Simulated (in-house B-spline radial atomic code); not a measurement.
**Ac⁶⁷⁺: excited configurations in jj coupling**

Aim: the energies of several excited configurations of Ac⁶⁷⁺ above a reference configuration, each from its own self-consistent run.

The numbers are computed with in-house B-spline radial atomic code version 1 (Dirac-Hartree-Fock, average of configuration, Fermi nucleus, basis-set limit), except any that are marked as measured or tabulated.

**1. Starting point**

| Item | Value |
| --- | --- |
| element | actinium (Z = 89) |
| charge | +67 |
| electrons | 22 |
| configuration | 1s2 2s2 2p6 3s2 3p6 3d-4 |
| Hamiltonian | Dirac-Coulomb |
| nucleus | Fermi, rms radius 5.670 fm |

In configurations, a minus sign after the shell means j = l − 1/2 and a plus sign j = l + 1/2; the count of electrons follows.

Settings, as recorded:

```ini
Z = 89
electrons = 22.0
configuration = 1s2 2s2 2p6 3s2 3p6 3d-4
hamiltonian = dirac
method = hf
spin_polarised = False
nucleus = fermi
rms_radius = 5.669742287528599
mass_number = 227
atomic_mass = 227.027750594
speed_of_light = 137.035999084
```

The reference is known from an earlier run: -20978.193587 hartree in all. Up to eight levels, counted from the top:

| orbital | occupation | energy (eV) | <r> (bohr) |
| --- | --- | --- | --- |
| 1s1/2 | 2 | -112599.0 | 0.01433 |
| 2s1/2 | 2 | -24947.6 | 0.05908 |
| 2p1/2 | 2 | -24236.0 | 0.04812 |
| 2p3/2 | 4 | -20916.5 | 0.05763 |
| 3s1/2 | 2 | -9492.73 | 0.1480 |
| 3p1/2 | 2 | -9214.12 | 0.1386 |
| 3p3/2 | 4 | -8335.08 | 0.1539 |
| 3d3/2 | 4 | -7961.83 | 0.1316 |

**2. 1s2 2s2 2p6 3s2 3p6 3d-2 3d+1 7d+1**

Changes to the settings of step 1:

```diff
@@ -2,3 +2,3 @@
 electrons = 22.0
-configuration = 1s2 2s2 2p6 3s2 3p6 3d-4
+configuration = 1s2 2s2 2p6 3s2 3p6 3d-2 3d+1 7d+1
 hamiltonian = dirac
```

Results of the run (chosen fields of its result record, rounded):

```text
{
  "status": "converged",
  "iterations": 11,
  "energy [hartree]": {"total": -20728.0646342, "kinetic": 25761.3208798, "nuclear": -48608.4906576, "coulomb": 2357.45035517, "exact_exchange": -238.345211561},
  "breit [hartree]": {"gaunt": 32.28808, "retardation": -3.139751, "frequency_dependence": -0.8168653},
  "qed [hartree]": {"self_energy": 29.11341, "uehling": -6.936732, "wichmann_kroll": 0.3550799},
  "recoil [hartree]": 0.03311548,
  "total_with_corrections [hartree]": -20677.168295,
  "orbitals [hartree, bohr; first row names the columns]": [
    ["name", "occ", "eps", "<r>"],
    ["1s1/2", 2.0, -4145.3053, 0.01433],
    ["2s1/2", 2.0, -923.71471, 0.059032],
    ["2p1/2", 2.0, -897.29578, 0.048053],
    ["2p3/2", 4.0, -775.82936, 0.057588],
    ["3s1/2", 2.0, -353.58344, 0.14746],
    ["3p1/2", 2.0, -342.79419, 0.1381],
    ["3p3/2", 4.0, -311.16341, 0.15309],
    ["3d3/2", 2.0, -297.75036, 0.13076],
    ["3d5/2", 1.0, -290.44575, 0.13633],
    ["7d5/2", 1.0, -49.654993, 0.99169]
  ],
  "sum_r [bohr^k]": {"-1": 546.2727, "1": 3.046204, "2": 1.403337},
  "energy_minus_base [hartree]": 250.128953,
  "energy_minus_base_with_corrections [hartree]": 249.618328
}
```

Run time: 0.59 s. Hardware: 1 thread, shared host.

energy_minus_base is the energy less that of the reference run.

**3. 1s2 2s2 2p6 3s2 3p-1 3p+4 3d-4 4s1**

Changes to the settings of step 2:

```diff
@@ -2,3 +2,3 @@
 electrons = 22.0
-configuration = 1s2 2s2 2p6 3s2 3p6 3d-2 3d+1 7d+1
+configuration = 1s2 2s2 2p6 3s2 3p-1 3p+4 3d-4 4s1
 hamiltonian = dirac
```

From the record:

```text
{
  "status": "converged",
  "iterations": 7,
  "energy [hartree]": {"total": -20819.4323231, "kinetic": 25819.6991323, "nuclear": -48820.4857291, "coulomb": 2424.12411332, "exact_exchange": -242.769839656},
  "breit [hartree]": {"gaunt": 32.23638, "retardation": -3.125469, "frequency_dependence": -0.8197963},
  "qed [hartree]": {"self_energy": 29.19301, "uehling": -6.959295, "wichmann_kroll": 0.3559485},
  "recoil [hartree]": 0.03345925,
  "total_with_corrections [hartree]": -20768.5180919,
  "orbitals [hartree, bohr; first row names the columns]": [
    ["name", "occ", "eps", "<r>"],
    ["1s1/2", 2.0, -4142.882, 0.014328],
    ["2s1/2", 2.0, -920.48008, 0.059026],
    ["2p1/2", 2.0, -894.1258, 0.048141],
    ["2p3/2", 4.0, -772.33823, 0.057579],
    ["3s1/2", 2.0, -350.67091, 0.14765],
    ["3p1/2", 1.0, -341.15089, 0.1381],
    ["3p3/2", 4.0, -308.29746, 0.15341],
    ["3d3/2", 4.0, -294.57449, 0.13101],
    ["4s1/2", 1.0, -179.76884, 0.28392]
  ],
  "sum_r [bohr^k]": {"-1": 548.6552, "1": 2.328275, "2": 0.3829601},
  "energy_minus_base [hartree]": 158.761264,
  "energy_minus_base_with_corrections [hartree]": 158.268531
}
```

Wall time 0.25 s (1 thread, shared host).

**4. Configuration 1s2 2s2 2p6 3s2 3p6 3d+3 6s1**

Changes to the settings of step 3:

```diff
@@ -2,3 +2,3 @@
 electrons = 22.0
-configuration = 1s2 2s2 2p6 3s2 3p-1 3p+4 3d-4 4s1
+configuration = 1s2 2s2 2p6 3s2 3p6 3d+3 6s1
 hamiltonian = dirac
```

From the record:

```text
{
  "status": "converged",
  "iterations": 7,
  "energy [hartree]": {"total": -20739.8370901, "kinetic": 25756.4876638, "nuclear": -48618.4782806, "coulomb": 2362.38700265, "exact_exchange": -240.233475871},
  "breit [hartree]": {"gaunt": 32.09072, "retardation": -3.140622, "frequency_dependence": -0.8253858},
  "qed [hartree]": {"self_energy": 29.19153, "uehling": -6.948202, "wichmann_kroll": 0.355636},
  "recoil [hartree]": 0.0332219,
  "total_with_corrections [hartree]": -20689.0801896,
  "orbitals [hartree, bohr; first row names the columns]": [
    ["name", "occ", "eps", "<r>"],
    ["1s1/2", 2.0, -4145.3908, 0.01433],
    ["2s1/2", 2.0, -923.72916, 0.059021],
    ["2p1/2", 2.0, -896.81966, 0.048006],
    ["2p3/2", 4.0, -776.16856, 0.057601],
    ["3s1/2", 2.0, -353.29764, 0.1474],
    ["3p1/2", 2.0, -341.645, 0.13816],
    ["3p3/2", 4.0, -311.2132, 0.15296],
    ["3d5/2", 3.0, -290.74777, 0.13519],
    ["6s1/2", 1.0, -74.148693, 0.68747]
  ],
  "sum_r [bohr^k]": {"-1": 546.3851, "1": 2.74912, "2": 0.825712},
  "energy_minus_base [hartree]": 238.356497,
  "energy_minus_base_with_corrections [hartree]": 237.706434
}
```

It took 0.28 s on 1 thread, shared host.

**5. Configuration 1s2 2s2 2p6 3s2 3p-1 3p+4 3d-3 3d+1 7p+1**

Changes to the settings of step 4:

```diff
@@ -2,3 +2,3 @@
 electrons = 22.0
-configuration = 1s2 2s2 2p6 3s2 3p6 3d+3 6s1
+configuration = 1s2 2s2 2p6 3s2 3p-1 3p+4 3d-3 3d+1 7p+1
 hamiltonian = dirac
```

From the record:

```text
{
  "status": "converged",
  "iterations": 7,
  "energy [hartree]": {"total": -20683.8687548, "kinetic": 25631.2905727, "nuclear": -48435.3730443, "coulomb": 2354.96519558, "exact_exchange": -234.751478809},
  "breit [hartree]": {"gaunt": 31.88131, "retardation": -3.105586, "frequency_dependence": -0.8301214},
  "qed [hartree]": {"self_energy": 29.04294, "uehling": -6.919204, "wichmann_kroll": 0.3540062},
  "recoil [hartree]": 0.03321538,
  "total_with_corrections [hartree]": -20633.4121886,
  "orbitals [hartree, bohr; first row names the columns]": [
    ["name", "occ", "eps", "<r>"],
    ["1s1/2", 2.0, -4146.534, 0.014327],
    ["2s1/2", 2.0, -923.5924, 0.059015],
    ["2p1/2", 2.0, -897.14547, 0.048105],
    ["2p3/2", 4.0, -775.69925, 0.057569],
    ["3s1/2", 2.0, -353.11752, 0.14753],
    ["3p1/2", 1.0, -343.31565, 0.13801],
    ["3p3/2", 4.0, -310.99704, 0.15314],
    ["3d3/2", 3.0, -297.15192, 0.13081],
    ["3d5/2", 1.0, -290.6872, 0.13537],
    ["7p3/2", 1.0, -50.632474, 0.99232]
  ],
  "sum_r [bohr^k]": {"-1": 544.3274, "1": 3.03895, "2": 1.394669},
  "energy_minus_base [hartree]": 294.324833,
  "energy_minus_base_with_corrections [hartree]": 293.374435
}
```

Wall time 0.4 s (1 thread, shared host).

**6. 1s2 2s2 2p6 3s2 3p6 3d-1 3d+2 6g+1**

Changes to the settings of step 5:

```diff
@@ -2,3 +2,3 @@
 electrons = 22.0
-configuration = 1s2 2s2 2p6 3s2 3p-1 3p+4 3d-3 3d+1 7p+1
+configuration = 1s2 2s2 2p6 3s2 3p6 3d-1 3d+2 6g+1
 hamiltonian = dirac
```

From the record:

```text
{
  "status": "converged",
  "iterations": 7,
  "energy [hartree]": {"total": -20736.8580866, "kinetic": 25756.0931456, "nuclear": -48619.43147, "coulomb": 2363.73804691, "exact_exchange": -237.257809077},
  "breit [hartree]": {"gaunt": 32.13597, "retardation": -3.134846, "frequency_dependence": -0.8214193},
  "qed [hartree]": {"self_energy": 29.1296, "uehling": -6.937152, "wichmann_kroll": 0.3551005},
  "recoil [hartree]": 0.03320174,
  "total_with_corrections [hartree]": -20686.0976299,
  "orbitals [hartree, bohr; first row names the columns]": [
    ["name", "occ", "eps", "<r>"],
    ["1s1/2", 2.0, -4145.1899, 0.01433],
    ["2s1/2", 2.0, -923.47942, 0.059024],
    ["2p1/2", 2.0, -896.84248, 0.048027],
    ["2p3/2", 4.0, -775.76366, 0.057591],
    ["3s1/2", 2.0, -353.1008, 0.14742],
    ["3p1/2", 2.0, -341.89464, 0.13811],
    ["3p3/2", 4.0, -310.85604, 0.15301],
    ["3d3/2", 1.0, -297.21957, 0.13071],
    ["3d5/2", 2.0, -290.52069, 0.13521],
    ["6g9/2", 1.0, -64.623637, 0.6404]
  ],
  "sum_r [bohr^k]": {"-1": 546.3957, "1": 2.697779, "2": 0.7580725},
  "energy_minus_base [hartree]": 241.335501,
  "energy_minus_base_with_corrections [hartree]": 240.688993
}
```

It took 0.42 s on 1 thread, shared host.

**7. 1s2 2s2 2p6 3s2 3p6 3d+4**

Changes to the settings of step 6:

```diff
@@ -2,3 +2,3 @@
 electrons = 22.0
-configuration = 1s2 2s2 2p6 3s2 3p6 3d-1 3d+2 6g+1
+configuration = 1s2 2s2 2p6 3s2 3p6 3d+4
 hamiltonian = dirac
```

From the record:

```text
{
  "status": "converged",
  "iterations": 7,
  "energy [hartree]": {"total": -20951.8620035, "kinetic": 25955.9595479, "nuclear": -49134.8750492, "coulomb": 2475.14491057, "exact_exchange": -248.091412837},
  "breit [hartree]": {"gaunt": 32.32224, "retardation": -3.186152, "frequency_dependence": -0.8282855},
  "qed [hartree]": {"self_energy": 29.14215, "uehling": -6.934195, "wichmann_kroll": 0.3549488},
  "recoil [hartree]": 0.03317801,
  "total_with_corrections [hartree]": -20900.9581126,
  "orbitals [hartree, bohr; first row names the columns]": [
    ["name", "occ", "eps", "<r>"],
    ["1s1/2", 2.0, -4139.3254, 0.01433],
    ["2s1/2", 2.0, -917.84423, 0.059055],
    ["2p1/2", 2.0, -890.77117, 0.048027],
    ["2p3/2", 4.0, -770.38539, 0.057655],
    ["3s1/2", 2.0, -349.19553, 0.14793],
    ["3p1/2", 2.0, -337.27006, 0.13873],
    ["3p3/2", 4.0, -307.35352, 0.15361],
    ["3d5/2", 4.0, -286.26004, 0.13594]
  ],
  "sum_r [bohr^k]": {"-1": 552.1871, "1": 2.204967, "2": 0.3208405},
  "energy_minus_base [hartree]": 26.3315838,
  "energy_minus_base_with_corrections [hartree]": 25.8285106
}
```

Run time: 0.21 s. Hardware: 1 thread, shared host.

**8. Configuration 1s2 2s2 2p6 3s2 3p6 3d-2 3d+2**

Changes to the settings of step 7:

```diff
@@ -2,3 +2,3 @@
 electrons = 22.0
-configuration = 1s2 2s2 2p6 3s2 3p6 3d+4
+configuration = 1s2 2s2 2p6 3s2 3p6 3d-2 3d+2
 hamiltonian = dirac
```

From the record:

```text
{
  "status": "converged",
  "iterations": 7,
  "energy [hartree]": {"total": -20964.7820025, "kinetic": 25995.8467133, "nuclear": -49195.4494598, "coulomb": 2478.44424514, "exact_exchange": -243.623501145},
  "breit [hartree]": {"gaunt": 32.51298, "retardation": -3.188051, "frequency_dependence": -0.8190069},
  "qed [hartree]": {"self_energy": 29.10941, "uehling": -6.933608, "wichmann_kroll": 0.3549204},
  "recoil [hartree]": 0.03315432,
  "total_with_corrections [hartree]": -20913.7121999,
  "orbitals [hartree, bohr; first row names the columns]": [
    ["name", "occ", "eps", "<r>"],
    ["1s1/2", 2.0, -4138.6347, 0.01433],
    ["2s1/2", 2.0, -917.32947, 0.059066],
    ["2p1/2", 2.0, -890.71696, 0.048075],
    ["2p3/2", 4.0, -769.52893, 0.057643],
    ["3s1/2", 2.0, -349.02491, 0.14798],
    ["3p1/2", 2.0, -337.94329, 0.13867],
    ["3p3/2", 4.0, -306.83243, 0.15376],
    ["3d3/2", 2.0, -292.64452, 0.1315],
    ["3d5/2", 2.0, -285.96407, 0.13605]
  ],
  "sum_r [bohr^k]": {"-1": 552.8677, "1": 2.196933, "2": 0.3185923},
  "energy_minus_base [hartree]": 13.4115849,
  "energy_minus_base_with_corrections [hartree]": 13.0744232
}
```

Wall time 0.32 s (1 thread, shared host).

Radial density 4πr²n(r) and outer radial functions P(r) = rR(r):

| r (bohr) | 4πr²n | 3p3/2 | 3d5/2 |
| --- | --- | --- | --- |
| 0.000997 | 18.99 | 0.0111 | 0.0001 |
| 0.00139 | 29.45 | 0.0205 | 0.0001 |
| 0.00193 | 44.15 | 0.0372 | 0.0004 |
| 0.00269 | 63.96 | 0.0673 | 0.0010 |
| 0.00375 | 87.86 | 0.1202 | 0.0024 |
| 0.00522 | 112.1 | 0.2100 | 0.0062 |
| 0.00727 | 130.1 | 0.3577 | 0.0154 |
| 0.0101 | 134.3 | 0.5842 | 0.0372 |
| 0.0141 | 124.8 | 0.9094 | 0.0881 |
| 0.0196 | 117.1 | 1.2991 | 0.1982 |
| 0.0273 | 131.7 | 1.6433 | 0.4223 |
| 0.0381 | 157.8 | 1.6835 | 0.8338 |
| 0.0530 | 146.5 | 1.0787 | 1.4671 |
| 0.0738 | 100.4 | -0.3170 | 2.2308 |
| 0.103 | 92.63 | -2.0074 | 2.7764 |
| 0.143 | 95.71 | -2.8213 | 2.6247 |
| 0.199 | 45.34 | -2.1573 | 1.7082 |
| 0.278 | 6.380 | -0.8634 | 0.6529 |
| 0.386 | 0.1963 | -0.1583 | 0.1236 |
| 0.538 | 0.0007022 | -0.0097 | 0.0083 |

On the record's full grid the radial density has clear maxima near r = 0.010, 0.045, 0.12 bohr.

X-ray form factor of the spherical density:

| sinθ/λ (1/Å) | f (electrons) |
| --- | --- |
| 0 | 22.000 |
| 0.1 | 21.977 |
| 0.2 | 21.906 |
| 0.3 | 21.790 |
| 0.4 | 21.629 |
| 0.6 | 21.178 |
| 0.8 | 20.569 |
| 1 | 19.824 |
| 1.4 | 18.025 |
| 1.8 | 15.998 |
| 2.5 | 12.501 |
| 4 | 7.500 |
| 6 | 5.130 |

**9. Run with 1s2 2s2 2p6 3s2 3p6 3d-1 3d+3**

Changes to the settings of step 8:

```diff
@@ -2,3 +2,3 @@
 electrons = 22.0
-configuration = 1s2 2s2 2p6 3s2 3p6 3d-2 3d+2
+configuration = 1s2 2s2 2p6 3s2 3p6 3d-1 3d+3
 hamiltonian = dirac
```

From the record:

```text
{
  "status": "converged",
  "iterations": 7,
  "energy [hartree]": {"total": -20958.2604894, "kinetic": 25975.8451796, "nuclear": -49165.0927447, "coulomb": 2474.9666404, "exact_exchange": -243.979564715},
  "breit [hartree]": {"gaunt": 32.39613, "retardation": -3.187087, "frequency_dependence": -0.8236296},
  "qed [hartree]": {"self_energy": 29.12577, "uehling": -6.933902, "wichmann_kroll": 0.3549347},
  "recoil [hartree]": 0.03316621,
  "total_with_corrections [hartree]": -20907.2951069,
  "orbitals [hartree, bohr; first row names the columns]": [
    ["name", "occ", "eps", "<r>"],
    ["1s1/2", 2.0, -4138.9808, 0.01433],
    ["2s1/2", 2.0, -917.5876, 0.059061],
    ["2p1/2", 2.0, -890.7449, 0.048051],
    ["2p3/2", 4.0, -769.95777, 0.057649],
    ["3s1/2", 2.0, -349.11058, 0.14795],
    ["3p1/2", 2.0, -337.60718, 0.1387],
    ["3p3/2", 4.0, -307.09333, 0.15368],
    ["3d3/2", 1.0, -292.66951, 0.13147],
    ["3d5/2", 3.0, -286.11245, 0.136]
  ],
  "sum_r [bohr^k]": {"-1": 552.5266, "1": 2.200969, "2": 0.319723},
  "energy_minus_base [hartree]": 19.9330979,
  "energy_minus_base_with_corrections [hartree]": 19.4915163
}
```

Wall time 0.35 s (1 thread, shared host).

**10. All configurations in order**

| net move | configuration | energy above the reference (eV) | with Breit, QED, recoil (eV) | largest <r> (bohr) |
| --- | --- | --- | --- | --- |
| 2×3d3/2 → 2×3d5/2 | 1s2 2s2 2p6 3s2 3p6 3d-2 3d+2 | 364.95 | 355.77 | 0.154 |
| 3×3d3/2 → 3×3d5/2 | 1s2 2s2 2p6 3s2 3p6 3d-1 3d+3 | 542.41 | 530.39 | 0.154 |
| 4×3d3/2 → 4×3d5/2 | 1s2 2s2 2p6 3s2 3p6 3d+4 | 716.52 | 702.83 | 0.154 |
| 3p1/2 → 4s | 1s2 2s2 2p6 3s2 3p-1 3p+4 3d-4 4s1 | 4320.11 | 4306.71 | 0.284 |
| 4×3d3/2 → 3×3d5/2, 6s | 1s2 2s2 2p6 3s2 3p6 3d+3 6s1 | 6486.01 | 6468.32 | 0.687 |
| 3×3d3/2 → 2×3d5/2, 6g9/2 | 1s2 2s2 2p6 3s2 3p6 3d-1 3d+2 6g+1 | 6567.07 | 6549.48 | 0.640 |
| 2×3d3/2 → 3d5/2, 7d5/2 | 1s2 2s2 2p6 3s2 3p6 3d-2 3d+1 7d+1 | 6806.36 | 6792.46 | 0.992 |
| 3d3/2, 3p1/2 → 3d5/2, 7p3/2 | 1s2 2s2 2p6 3s2 3p-1 3p+4 3d-3 3d+1 7p+1 | 8008.99 | 7983.13 | 0.992 |

**Reading.** At the bottom stands 2×3d3/2 → 2×3d5/2 (364.95 eV), at the top 3d3/2, 3p1/2 → 3d5/2, 7p3/2 (8008.99 eV). Two partly filled shells share a symmetry and can mix in the average, which may lower the energy, for: 2×3d3/2 → 3d5/2, 7d5/2. These are averages over configurations, without correlation, not spectroscopic levels.
